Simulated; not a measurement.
# Ge2Sb2Te: from a guess to a relaxed structure, part 3 of 3

Where does this trial cell of Ge2Sb2Te go when cell and atoms are let free?

DFT PBE, scalar-relativistic, plane waves, PAW. Earlier steps stand in the parts before.

### 4 Relaxation on the finer mesh

The end of the coarse run is made exact in the group found at a tolerance of 0.06 Å and reduced to its primitive cell.

File input.yaml:

```yaml
crystal:
  lattice:
    - [-2.1002903498, 2.1002903498, 7.5724499193]
    - [2.1002903498, -2.1002903498, 7.5724499193]
    - [2.1002903498, 2.1002903498, -7.5724499193]
  atoms:
    - { symbol: Ge, position: [0.4096164722, 0.4096164722, 0.0] }
    - { symbol: Ge, position: [0.5903835278, 0.5903835278, 0.0] }
    - { symbol: Sb, position: [0.25, 0.75, 0.5] }
    - { symbol: Sb, position: [0.75, 0.25, 0.5] }
    - { symbol: Te, position: [0.0, 0.0, 0.0] }
basis:
  ecutwfc: 420
kpoints:
  mp_grid: { grid: [12, 12, 12] }
hamiltonian:
  xc: pbe
scf:
  occupations: { method: gaussian, width: 0.1 }
output:
  forces: true
  stress: true
  eigenvalues: true
relax:
  adjacent_minimum: "off"
  f_tol: 0.01
  max_steps: 80
  cell: { stress_tol: 0.05 }
```

On the command line:

```
dft run input.yaml --threads 1 --pin off --max-ram 2560MiB --backend cpu --events-out ev --progress --plain --runs-dir out
```

The program printed:

```text
Warning: RAYON_NUM_THREADS=1 ignored (pool sized by the plan → 1); use --threads N
basis.fft_grid_basis auto: the FFT boxes are laid along the combinations [[1, 0, 1], [0, 1, 1], [0, 0, 1]] of the cell's own vectors, 4.201, 4.201 and 8.134 Å long. The dense box has 30×30×60 points. Along the cell's own vectors, as sized, it would have 60×60×60, 4.00 times as many. Of the 16 symmetry operations that the crystal satisfies within crystal.symmetry.tolerance (time reversal apart; of a slab, those that keep its plane) the dense box along the cell's own vectors carries 16, and the one as laid loses 12 of those. basis.fft_grid_basis: typed keeps the cell's own vectors: state it where this run's energies or levels are differenced outside the engine with another run's, or held beside a run that keeps those vectors.
Engine: dft, x86_64-unknown-linux-gnu
Pseudopotentials: kind: paw
Pseudopotential: Ge, paw, valence charge 14, recommended cutoff 420 eV (normal), Ge.paw
Pseudopotential: Sb, paw, valence charge 15, recommended cutoff 420 eV (normal), Sb.paw
Pseudopotential: Te, paw, valence charge 16, recommended cutoff 420 eV (normal), Te.paw
Functional definition: PBE
  parameter kappa = 0.804
  parameter beta = 0.06672455060314922
  exchange = pbe_x(kappa = kappa, mu = beta*pi^2/3)
  correlation = pbe_c(beta = beta)
Crystal: 5 atoms, lattice volume = 133.615 Å³
Basis set: ecut = 420 eV, 2589 PW (Γ), FFT grids on a1+a3, a2+a3, a3, exchange–correlation on 60×60×120 points (8 copies of the dense FFT grid, shifted against one another)
Bands: 45, of which v1, the nominal top of the filled ones, is band 37 counted from 1 (36 counted from 0)
Symmetry: 16 space group operations
Space group: I4/mmm (ITA 139), of the structure as read, at distance tolerance 5.1e-5 Å
k-points: 163 of 1728
Non-local potential: Ge, projectors of the file, l = 0: 2, l = 1: 2, l = 2: 3, l = 3: 1
Non-local potential: Sb, projectors of the file, l = 0: 2, l = 1: 2, l = 2: 2, l = 3: 2
Non-local potential: Te, projectors of the file, l = 0: 2, l = 1: 2, l = 2: 2, l = 3: 2
PAW form: soft (Blöchl's): semilocal exchange-correlation on the pseudo side does not see the compensation charge
PAW one-centre angular grid: Ge, 590 points (default); XC on 64 Gauss nodes
PAW one-centre angular grid: Sb, 590 points (default); XC on 64 Gauss nodes
PAW one-centre angular grid: Te, 590 points (default); XC on 64 Gauss nodes
Initial density: superposition of atomic densities (neutral atoms: chi_scale 0, normalization atom), corrected by the library's trained network
Initial wavefunctions: pseudopotential atomic-orbital guess
Functional: x = pbe(κ = 0.804, μ = 0.2195149727645171), c = pbe(β = 0.06672455060314922)
SCF iter   1: F=—  HF=-28537.646435 eV  |F-HF|=—  |Δ(HF+E_count)|=         —  Δρ=1.90e-3  dr2=1.06e-2  ethr=1.77e-3  ⟨swp⟩=7.7  Hψ=29470  notcnv=0  defer=8
preconditioner: auto → Kerker (q_TF=auto, 2.472 Å⁻¹)  [metal: Δε(μ)=0.012 eV  Ē_g=7.989 eV  σ=0.100 eV  W_gap=0.07  n_scr=32 (ndim 8)  ℏωp=15.7 eV  f_vac=0.000  D(μ)=2.07/eV (n_scr^D=12)]
SCF iter   2: F=—  HF=-28537.643590 eV  |F-HF|=—  |Δ(HF+E_count)|=   2.85e-3  Δρ=1.20e-3  dr2=4.21e-3  ethr=1.43e-5  ⟨swp⟩=2.0  Hψ=13861  notcnv=0  defer=13
SCF iter   3: F=—  HF=-28537.643616 eV  |F-HF|=—  |Δ(HF+E_count)|=   2.62e-5  Δρ=6.01e-4  dr2=6.22e-4  ethr=5.69e-6  ⟨swp⟩=2.7  Hψ=12700  notcnv=0  defer=13
SCF iter   4: F=—  HF=-28537.643358 eV  |F-HF|=—  |Δ(HF+E_count)|=   2.58e-4  Δρ=2.83e-4  dr2=1.15e-4  ethr=8.41e-7  ⟨swp⟩=2.0  Hψ=10599  notcnv=0  defer=13
SCF iter   5: F=—  HF=-28537.643328 eV  |F-HF|=—  |Δ(HF+E_count)|=   3.01e-5  Δρ=1.36e-4  dr2=3.49e-5  ethr=1.56e-7  ⟨swp⟩=2.0  Hψ=12242  notcnv=0  defer=13
SCF iter   6: F=—  HF=-28537.643319 eV  |F-HF|=—  |Δ(HF+E_count)|=   9.05e-6  Δρ=5.17e-5  dr2=4.05e-6  ethr=4.72e-8  ⟨swp⟩=2.0  Hψ=12744  notcnv=0  defer=13
SCF iter   7: F=—  HF=-28537.643318 eV  |F-HF|=—  |Δ(HF+E_count)|=   1.09e-6  Δρ=1.93e-5  dr2=4.27e-7  ethr=5.47e-9  ⟨swp⟩=2.0  Hψ=13068  notcnv=0  defer=13
SCF iter   8: F=-28537.643318 eV  HF=-28537.643318 eV  |F-HF|=7.33e-9  |Δ(HF+E_count)|=   1.11e-7  Δρ=4.00e-6  dr2=2.40e-8  ethr=1.35e-10  ⟨swp⟩=9.9  Hψ=31769  notcnv=0
SCF 1 converged in 8 iterations: F = -28537.643318 eV  dr2 = 2.40e-8
relax step   1: F+E_penalty+E_count = -28537.64331759 eV  Δ(F+E_penalty+E_count) = +0.000e0 eV  max|allowed force component| = 5.311e-2 eV/Å  Δτ_max = 0.0000 Å  P = +0.504 GPa  Ω = 133.615 Å³  (8 SCF iters, dr2 threshold 1.00e-7 eV, accepted)
Crystal: 5 atoms, lattice volume = 135.533 Å³
Basis set: ecut = 420 eV, 2601 PW (Γ), FFT grids on a1+a3, a2+a3, a3, exchange–correlation on 60×60×120 points (8 copies of the dense FFT grid, shifted against one another)
Initial density: handed on by an earlier stage of this run
Initial wavefunctions: those handed on with the density
iter 1 solved again at ethr=3.62e-6 eV; its pass at ethr=3.10e-3 eV (dr2=2.68e-3 eV) is discarded
SCF iter   1: F=—  HF=-28537.648746 eV  |F-HF|=—  |Δ(HF+E_count)|=         —  Δρ=7.24e-4  dr2=2.67e-3  ethr=3.62e-6  ⟨swp⟩=1.9  Hψ=39447  notcnv=0
preconditioner: auto → Kerker (q_TF=auto, 2.467 Å⁻¹)  [metal: Δε(μ)=0.024 eV  Ē_g=7.905 eV  σ=0.100 eV  W_gap=0.14  n_scr=32 (ndim 8)  ℏωp=15.6 eV  f_vac=0.000  D(μ)=2.02/eV (n_scr^D=10)]
SCF iter   2: F=—  HF=-28537.648525 eV  |F-HF|=—  |Δ(HF+E_count)|=   2.21e-4  Δρ=4.48e-4  dr2=1.12e-3  ethr=3.61e-6  ⟨swp⟩=1.0  Hψ=7335  notcnv=0
SCF iter   3: F=—  HF=-28537.648372 eV  |F-HF|=—  |Δ(HF+E_count)|=   1.53e-4  Δρ=1.06e-4  dr2=4.44e-5  ethr=1.52e-6  ⟨swp⟩=1.9  Hψ=7754  notcnv=0
SCF iter   4: F=—  HF=-28537.648355 eV  |F-HF|=—  |Δ(HF+E_count)|=   1.69e-5  Δρ=5.96e-5  dr2=8.04e-6  ethr=6.01e-8  ⟨swp⟩=2.0  Hψ=10894  notcnv=0
SCF iter   5: F=—  HF=-28537.648354 eV  |F-HF|=—  |Δ(HF+E_count)|=   9.94e-7  Δρ=2.42e-5  dr2=1.40e-6  ethr=1.09e-8  ⟨swp⟩=2.0  Hψ=10916  notcnv=0
SCF iter   6: F=-28537.648354 eV  HF=-28537.648354 eV  |F-HF|=3.76e-8  |Δ(HF+E_count)|=   2.27e-8  Δρ=9.11e-6  dr2=2.17e-7  ethr=6.76e-10  ⟨swp⟩=6.6  Hψ=28739  notcnv=0
the search or the solves at the SCF's close seem to have found levels that the self-consistency loop had missed (the run counts 1). By its estimate they hold under 1e-12 electrons; where the run keeps them, the occupations were computed again with them
SCF 2 converged in 6 iterations: F = -28537.648354 eV  dr2 = 2.17e-7
relax step   2: F+E_penalty+E_count = -28537.64835422 eV  Δ(F+E_penalty+E_count) = -5.037e-3 eV  max|allowed force component| = 1.265e-2 eV/Å  Δτ_max = 0.0038 Å  P = -0.385 GPa  Ω = 135.533 Å³  energy of the carried Pulay correction = -3.600e-4 eV  (6 SCF iters, dr2 threshold 5.00e-7 eV, accepted)
Crystal: 5 atoms, lattice volume = 134.650 Å³
iter 1 solved again at ethr=1.70e-7 eV; its pass at ethr=3.10e-3 eV (dr2=1.26e-4 eV) is discarded
SCF iter   1: F=—  HF=-28537.649806 eV  |F-HF|=—  |Δ(HF+E_count)|=         —  Δρ=1.67e-4  dr2=1.02e-4  ethr=1.70e-7  ⟨swp⟩=3.0  Hψ=35667  notcnv=0
preconditioner: auto → Kerker (q_TF=auto, 2.469 Å⁻¹)  [metal: Δε(μ)=0.027 eV  Ē_g=7.935 eV  σ=0.100 eV  W_gap=0.15  n_scr=32 (ndim 8)  ℏωp=15.7 eV  f_vac=0.000  D(μ)=2.03/eV (n_scr^D=10)]
SCF iter   2: F=—  HF=-28537.649782 eV  |F-HF|=—  |Δ(HF+E_count)|=   2.33e-5  Δρ=9.65e-5  dr2=3.24e-5  ethr=1.38e-7  ⟨swp⟩=1.1  Hψ=7350  notcnv=0
SCF iter   3: F=—  HF=-28537.649778 eV  |F-HF|=—  |Δ(HF+E_count)|=   4.41e-6  Δρ=3.29e-5  dr2=2.34e-6  ethr=4.38e-8  ⟨swp⟩=2.1  Hψ=8283  notcnv=0
SCF iter   4: F=—  HF=-28537.649778 eV  |F-HF|=—  |Δ(HF+E_count)|=   2.49e-7  Δρ=1.72e-5  dr2=7.50e-7  ethr=6.65e-10  ⟨swp⟩=7.2  Hψ=30876  notcnv=0
SCF iter   5: F=-28537.649778 eV  HF=-28537.649778 eV  |F-HF|=4.10e-9  |Δ(HF+E_count)|=   4.59e-9  Δρ=5.57e-6  dr2=7.72e-8  ethr=6.65e-10  ⟨swp⟩=4.1  Hψ=22362  notcnv=0
SCF 3 converged in 5 iterations: F = -28537.649778 eV  dr2 = 7.72e-8
relax step   3: F+E_penalty+E_count = -28537.64977770 eV  Δ(F+E_penalty+E_count) = -1.423e-3 eV  max|allowed force component| = 4.846e-3 eV/Å  Δτ_max = 0.0020 Å  P = -0.040 GPa  Ω = 134.650 Å³  energy of the carried Pulay correction = -1.950e-4 eV  (5 SCF iters, dr2 threshold 4.92e-7 eV, accepted)
Crystal: 5 atoms, lattice volume = 134.543 Å³
iter 1 solved again at ethr=6.49e-9 eV; its pass at ethr=3.10e-3 eV (dr2=4.80e-6 eV) is discarded
SCF iter   1: F=—  HF=-28537.649828 eV  |F-HF|=—  |Δ(HF+E_count)|=         —  Δρ=3.53e-5  dr2=4.85e-6  ethr=6.49e-9  ⟨swp⟩=3.3  Hψ=35777  notcnv=0
preconditioner: auto → Kerker (q_TF=auto, 2.470 Å⁻¹)  [metal: Δε(μ)=0.026 eV  Ē_g=7.940 eV  σ=0.100 eV  W_gap=0.15  n_scr=32 (ndim 8)  ℏωp=15.7 eV  f_vac=0.000  D(μ)=2.02/eV (n_scr^D=10)]
SCF iter   2: F=—  HF=-28537.649817 eV  |F-HF|=—  |Δ(HF+E_count)|=   1.10e-5  Δρ=2.08e-5  dr2=1.68e-6  ethr=6.49e-9  ⟨swp⟩=1.0  Hψ=7335  notcnv=0
SCF iter   3: F=—  HF=-28537.649817 eV  |F-HF|=—  |Δ(HF+E_count)|=   3.01e-7  Δρ=6.50e-6  dr2=7.68e-8  ethr=2.27e-9  ⟨swp⟩=2.1  Hψ=8816  notcnv=0
SCF iter   4: F=—  HF=-28537.649817 eV  |F-HF|=—  |Δ(HF+E_count)|=   1.70e-8  Δρ=3.20e-6  dr2=2.51e-8  ethr=1.04e-10  ⟨swp⟩=2.0  Hψ=10773  notcnv=0
SCF iter   5: F=-28537.649817 eV  HF=-28537.649817 eV  |F-HF|=1.53e-10  |Δ(HF+E_count)|=   2.42e-9  Δρ=1.20e-6  dr2=3.97e-9  ethr=1.10e-11  ⟨swp⟩=3.0  Hψ=27664  notcnv=0
SCF 4 converged in 5 iterations: F = -28537.649817 eV  dr2 = 3.97e-9
relax step   4: F+E_penalty+E_count = -28537.64981700 eV  Δ(F+E_penalty+E_count) = -3.930e-5 eV  max|allowed force component| = 2.537e-3 eV/Å  Δτ_max = 0.0002 Å  P = -0.002 GPa  Ω = 134.543 Å³  energy of the carried Pulay correction = -1.749e-4 eV  (5 SCF iters, dr2 threshold 8.17e-9 eV, accepted)
Initial wavefunctions: pseudopotential atomic-orbital guess (no wavefunctions were taken with the density)
iter 1 solved again at ethr=3.53e-7 eV; its pass at ethr=3.10e-3 eV (dr2=2.61e-4 eV) is discarded
SCF iter   1: F=—  HF=-28537.648527 eV  |F-HF|=—  |Δ(HF+E_count)|=         —  Δρ=3.31e-4  dr2=3.12e-6  ethr=3.53e-7  ⟨swp⟩=3.1  Hψ=49314  notcnv=0
SCF iter   2: F=—  HF=-28537.649613 eV  |F-HF|=—  |Δ(HF+E_count)|=   1.09e-3  Δρ=1.68e-4  dr2=7.92e-7  ethr=4.22e-9  ⟨swp⟩=2.0  Hψ=10756  notcnv=0
SCF iter   3: F=—  HF=-28537.649990 eV  |F-HF|=—  |Δ(HF+E_count)|=   3.77e-4  Δρ=2.58e-6  dr2=1.86e-9  ethr=1.07e-9  ⟨swp⟩=1.8  Hψ=7787  notcnv=0
SCF iter   4: F=—  HF=-28537.649990 eV  |F-HF|=—  |Δ(HF+E_count)|=   6.51e-8  Δρ=4.89e-7  dr2=3.26e-10  ethr=1.00e-12  ⟨swp⟩=8.3  Hψ=37964  notcnv=0
SCF iter   5: F=—  HF=-28537.649990 eV  |F-HF|=—  |Δ(HF+E_count)|=  2.80e-10  Δρ=2.09e-7  dr2=1.12e-10  ethr=1.00e-12  ⟨swp⟩=2.0  Hψ=9030  notcnv=0
SCF iter   6: F=-28537.649990 eV  HF=-28537.649990 eV  |F-HF|=1.09e-11  |Δ(HF+E_count)|=  2.91e-11  Δρ=7.84e-8  dr2=2.40e-11  ethr=1.00e-12  ⟨swp⟩=4.0  Hψ=22019  notcnv=0
SCF 5 converged in 6 iterations: F = -28537.649990 eV  dr2 = 2.40e-11
relax step   5: F+E_penalty+E_count = -28537.64998973 eV  Δ(F+E_penalty+E_count) = -1.727e-4 eV  max|allowed force component| = 2.583e-3 eV/Å  Δτ_max = 0.0000 Å  P = -0.003 GPa  Ω = 134.543 Å³  stress off target by 7.88e-3 GPa  SCF on the basis re-selected at this cell (its energy is not comparable with the rows above)  (6 SCF iters)
basis re-selected at this cell: Δ(F+E_penalty+E_count) = -1.727e-4 eV, ΔP = -0.001 GPa vs the last step (what re-selecting the basis moved, of the pressure what is left beyond the Pulay correction that the steps carried, after the strain that the cell walked since its last selection, with what the two solves' SCF thresholds leave and, on support functions, any second-order correction that the steps lacked; it is no measure of the basis error at this ecutwfc). This SCF's stress stands 7.88e-3 GPa from its target on what of the cell is left free (relax.cell.stress_tol is 5.00e-2 GPa) and its largest allowed force component is 2.58e-3 eV/Å (relax.f_tol is 1.00e-2 eV/Å): within both
SCF converged after 6 iterations
Free energy (F): -28537.649990 eV
Harris-Foulkes:  -28537.649990 eV  (|F-HF|=1.09e-11)
Internal energy: -28537.639884 eV  (E = F + TS)
E sigma→0 (E₀):  -28537.644937 eV
Entropy (-TS):   -0.010106 eV (-2.021 meV/atom)
Fermi energy:    9.537124 eV
--- Per-component energies (eV) ---
  E_band       = -861.474613
  E_kinetic    = 810.926110
  E_local      = -8914.988422  (includes V_loc(G=0)·N_el)
  E_nonlocal   = 1241.140736
  E_hartree    = 4199.846398
  E_xc         = -550.727137
  E_vxc        = -423.303656  (∫ρ·V_xc dr)
  E_paw        = -17842.038426  (= ΣΔE_a)
  E_vpaw       = -1974.942699  (= ΣTr[D̂ρ^β])
  E_aug_tail   = 0.000425  (compensation charges beyond the density's cutoff)
  E_ewald      = -7481.799568
  E_smearing   = -0.010106  (= −TS)
  E_closure    = 0.000000  (closes the sum)
  Σ components = -28537.649990   (vs F -28537.649990, Δ=0.00e0)
--- Forces (eV/Å), atoms counted from 1 ---
  atom   1  Ge    -0.00000000     0.00000000     0.00258349
  atom   2  Ge    -0.00000000     0.00000000    -0.00258349
  atom   3  Sb     0.00000000     0.00000000     0.00000000
  atom   4  Sb     0.00000000     0.00000000     0.00000000
  atom   5  Te     0.00000000     0.00000000    -0.00000000
  max |Σ_I F_I| component: 1.91e-17 eV/Å
--- Stress (GPa, compression-positive) ---
       -0.001076       0.000000       0.000000
        0.000000      -0.001076       0.000000
        0.000000       0.000000      -0.007882
  P = ⅓ Tr σ = -0.0033 GPa (-0.033 kbar)
--- Band table (eV; the first three rows and the last of 163) ---
  k-point 0: bands = ["-27.0034", "-27.0015", "-26.9612", "-26.9612", "-26.9493", "-19.7607", "-19.6549", "-19.6040", "-19.5740", "-19.5740", "-19.5080", "-19.5080", "-19.5076", "-19.4753", "-19.4120", "-15.3625", "-15.3401", "-15.3365", "-15.3357", "-15.3324", "-15.3304", "-15.3304", "-15.2936", "-15.2936", "-15.2593", "-3.0733", "-1.6853", "1.2298", "2.6052", "3.9543", "6.2532", "6.2532", "7.2421", "7.2421", "8.0939", "8.5661", "9.0814", "10.5632", "11.8611", "11.8611", "12.1555", "12.1555", "12.5469", "14.3544", "14.5526"]
  k-point 1: bands = ["-27.0032", "-27.0016", "-26.9612", "-26.9612", "-26.9492", "-19.7499", "-19.6494", "-19.5991", "-19.5746", "-19.5692", "-19.5130", "-19.5120", "-19.5075", "-19.4801", "-19.4235", "-15.3624", "-15.3398", "-15.3366", "-15.3355", "-15.3324", "-15.3305", "-15.3305", "-15.2937", "-15.2937", "-15.2592", "-2.9620", "-1.5966", "1.3042", "2.3701", "3.3310", "5.9248", "6.9618", "7.1310", "7.6168", "8.1836", "8.6313", "9.0632", "10.4823", "11.4044", "11.6564", "11.7422", "12.3917", "13.1366", "13.3502", "14.4551"]
  k-point 2: bands = ["-27.0027", "-27.0017", "-26.9613", "-26.9613", "-26.9490", "-19.7235", "-19.6344", "-19.5826", "-19.5763", "-19.5561", "-19.5268", "-19.5239", "-19.5064", "-19.5034", "-19.4446", "-15.3622", "-15.3391", "-15.3370", "-15.3348", "-15.3326", "-15.3307", "-15.3307", "-15.2938", "-15.2938", "-15.2589", "-2.6306", "-1.3429", "1.5078", "1.8730", "2.3825", "5.3298", "6.3637", "8.1827", "8.2203", "8.6206", "8.8118", "9.0425", "10.0950", "10.1652", "11.2235", "11.3979", "12.2565", "13.0731", "13.6022", "14.3770"]
  k-point 162: bands = ["-27.0034", "-27.0015", "-26.9612", "-26.9612", "-26.9493", "-19.7607", "-19.6549", "-19.6040", "-19.5740", "-19.5740", "-19.5080", "-19.5080", "-19.5076", "-19.4753", "-19.4120", "-15.3622", "-15.3400", "-15.3365", "-15.3358", "-15.3323", "-15.3307", "-15.3307", "-15.2933", "-15.2933", "-15.2596", "-2.7628", "-2.2864", "1.8826", "2.9308", "3.9512", "5.6221", "6.0415", "6.0415", "7.7629", "7.7629", "8.7406", "10.5851", "10.5851", "10.7605", "10.7831", "13.1213", "13.1213", "13.3642", "14.2594", "14.2594"]
--- Relaxed structure (4 steps of the walk, 4 accepted, 1 SCFs on fresh bases) ---
  F+E_penalty+E_count = -28537.64998973 eV   max|allowed force component| = 2.583e-3 eV/Å   (the final SCF, on the basis selected at the relaxed cell)
  cell:  # Å, volume = 134.5433 Å³
    - [-2.1158692624904356, 2.1158692624904356, 7.51319029764057]
    - [2.1158692624904356, -2.1158692624904356, 7.51319029764057]
    - [2.1158692624904356, 2.1158692624904356, -7.51319029764057]
  atoms:
    - { symbol: Ge, position: [0.4097500082943941, 0.4097500082943941, -2.765496201168275e-35] }
    - { symbol: Ge, position: [0.5902499917056061, 0.5902499917056061, -1.0520092923605913e-35] }
    - { symbol: Sb, position: [0.25, 0.75, 0.5] }
    - { symbol: Sb, position: [0.75, 0.25, 0.5] }
    - { symbol: Te, position: [1.1812118955330475e-20, 1.1812118955330456e-20, -7.772861283571818e-36] }
```

Run time: 9.4 min. Hardware: 1 thread of AMD EPYC (Zen 3), shared host; peak memory 0.93 GiB.

Relaxation path:

| step | E - E(step 1) (eV/cell) | largest force component (eV/Å) | pressure (GPa) | volume (Å³) |
| --- | --- | --- | --- | --- |
| 1 | 0.0000 | 0.0531 | 0.50 | 133.61 |
| 2 | -0.0050 | 0.0127 | -0.38 | 135.53 |
| 3 | -0.0065 | 0.0048 | -0.04 | 134.65 |
| 4 | -0.0065 | 0.0025 | 0.00 | 134.54 |
| 5 | -0.0067 | 0.0026 | 0.00 | 134.54 |

Step 1 is the start. Step 5 repeats the geometry before it on a plane-wave basis chosen anew for that cell, so its energy need not be comparable with the rows above.

Lengths and angles in the start's conventional setting:

|  | before | after | change |
| --- | --- | --- | --- |
| a (Å) | 4.201 | 4.232 | +0.7 % |
| b (Å) | 4.201 | 4.232 | +0.7 % |
| c (Å) | 15.145 | 15.026 | -0.8 % |
| volume (Å³/atom) | 26.72 | 26.91 | +0.7 % |
| shortest distance (Å) | 2.738 | 2.712 | -0.9 % |
| space group (0.01 Å) | I4/mmm | I4/mmm | same |

Forces and stress were held to the start's 16 operations: a distortion of lower symmetry was not tested.

### 5 Results

This closing draws on all 3 parts. Changes of volume or cell count from the first structure of part 1.

| quantity | value |
| --- | --- |
| symmetry at the end (tolerance 0.05 Å) | space group I4/mmm (No. 139) |
| conventional cell | a = 4.232 Å, b = 4.232 Å, c = 15.026 Å, α = 90.00°, β = 90.00°, γ = 90.00° |
| volume | 26.91 Å³/atom |
| energy over the elements | +0.25 eV/atom |
| gap on the mesh | none (metal) |

In words: The symmetry goes from space group Fmmm (No. 69) to space group I4/mmm (No. 139), and the volume per atom grows by 7.5 % from the first guess. With a positive formation energy it can't be a ground state. No finished test with a distortion of lower symmetry is shown, so the end may be a saddle point. The runs treat Sb, Te without spin-orbit coupling.
